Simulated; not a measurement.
# IrPt3: a trial structure relaxed, part 4 of 4

The task: take a trial cell of IrPt3 to zero force and stress.

DFT PBE, scalar-relativistic, plane waves, PAW.

### 6 Changing settings: basis.precision f64, eigensolver.kind davidson

Input file input.yaml:

```yaml
crystal:
  lattice:
    - [5.2397974844, 0.0, 0.0]
    - [-2.6198987422, 4.5377977322, 0.0]
    - [0.0, 0.0, 2.6797408304]
  atoms:
    - { symbol: Ir, position: [0.0, 0.0, 0.0] }
    - { symbol: Pt, position: [0.0, 0.5, 0.5] }
    - { symbol: Pt, position: [0.5, 0.5, 0.5] }
    - { symbol: Pt, position: [0.5, 0.0, 0.5] }
basis:
  ecutwfc: 420
  precision: f64
kpoints:
  mp_grid: { grid: [12, 12, 18] }
hamiltonian:
  xc: pbe
scf:
  occupations: { method: gaussian, width: 0.1 }
  eigensolver: { kind: davidson }
output:
  forces: true
  eigenvalues: true
  stress: true
```

Launch:

```sh
dft run input.yaml --threads 1 --pin off --max-ram 2560MiB --backend cpu --events-out ev --progress --plain --runs-dir out
```

Standard output, shortened:

```text
Warning: RAYON_NUM_THREADS=1 ignored (pool sized by the plan → 1); use --threads N
[...]
Pseudopotentials: kind: paw
Pseudopotential: Ir, paw, valence charge 17, recommended cutoff 420 eV (normal), Ir.paw
Pseudopotential: Pt, paw, valence charge 18, recommended cutoff 420 eV (normal), Pt.paw
Functional definition: PBE
[...]
Crystal: 4 atoms, lattice volume = 63.717 Å³
[...]
--- Forces (eV/Å), atoms counted from 1 ---
  atom   1  Ir    -0.00000000    -0.00000000     0.00000000
  atom   2  Pt     0.00000000     0.00000000     0.00000000
  atom   3  Pt    -0.00000000     0.00000000     0.00000000
  atom   4  Pt    -0.00000000    -0.00000000     0.00000000
[...]
--- Stress (GPa, compression-positive) ---
       -0.001667      -0.000000       0.000000
        0.000000      -0.001667      -0.000000
        0.000000      -0.000000       0.004427
  P = ⅓ Tr σ = 0.0004 GPa (0.004 kbar)
--- Band table (eV; the first three rows and the last of 190) ---
[...]
```

Run time: 36 s. Hardware: 1 thread of Arm Neoverse V1, shared host; peak memory 0.53 GiB.

| run | ending | energy change | pressure (GPa) | gap (eV) | force (eV/Å) | cycles | time |
| --- | --- | --- | --- | --- | --- | --- | --- |
| step 5 | converged | 0 | 0.0 | 0.00 | 0.00 | - | 2.5 min |
| variant | converged | 0.0 meV/atom | 0.0 | 0.00 | 0.00 | 6 | 36 s |

Same state: the changed arithmetic precision and solver leaves the energy within 0.5 meV/atom.

### 7 Results

What follows sums up all 4 parts. Changes of volume or cell count from the first structure of part 1.

| quantity | value |
| --- | --- |
| symmetry at the end (tolerance 0.05 Å) | space group P6/mmm (No. 191) |
| conventional cell | a = 5.240 Å, b = 5.240 Å, c = 2.680 Å, α = 90.00°, β = 90.00°, γ = 120.00° |
| volume | 15.93 Å³/atom |
| energy over the elements | +0.26 eV/atom |
| gap on the mesh | none (metal) |

The symmetry goes from space group Cmmm (No. 65) to space group P6/mmm (No. 191), and the volume per atom shrinks by 13.7 % from the first guess. The formation energy is positive, so the separate elements lie lower. No finished test with a distortion of lower symmetry is shown, so the end may be a saddle point. Spin-orbit coupling is left out for Ir, Pt. Other magnetic orders were not searched.
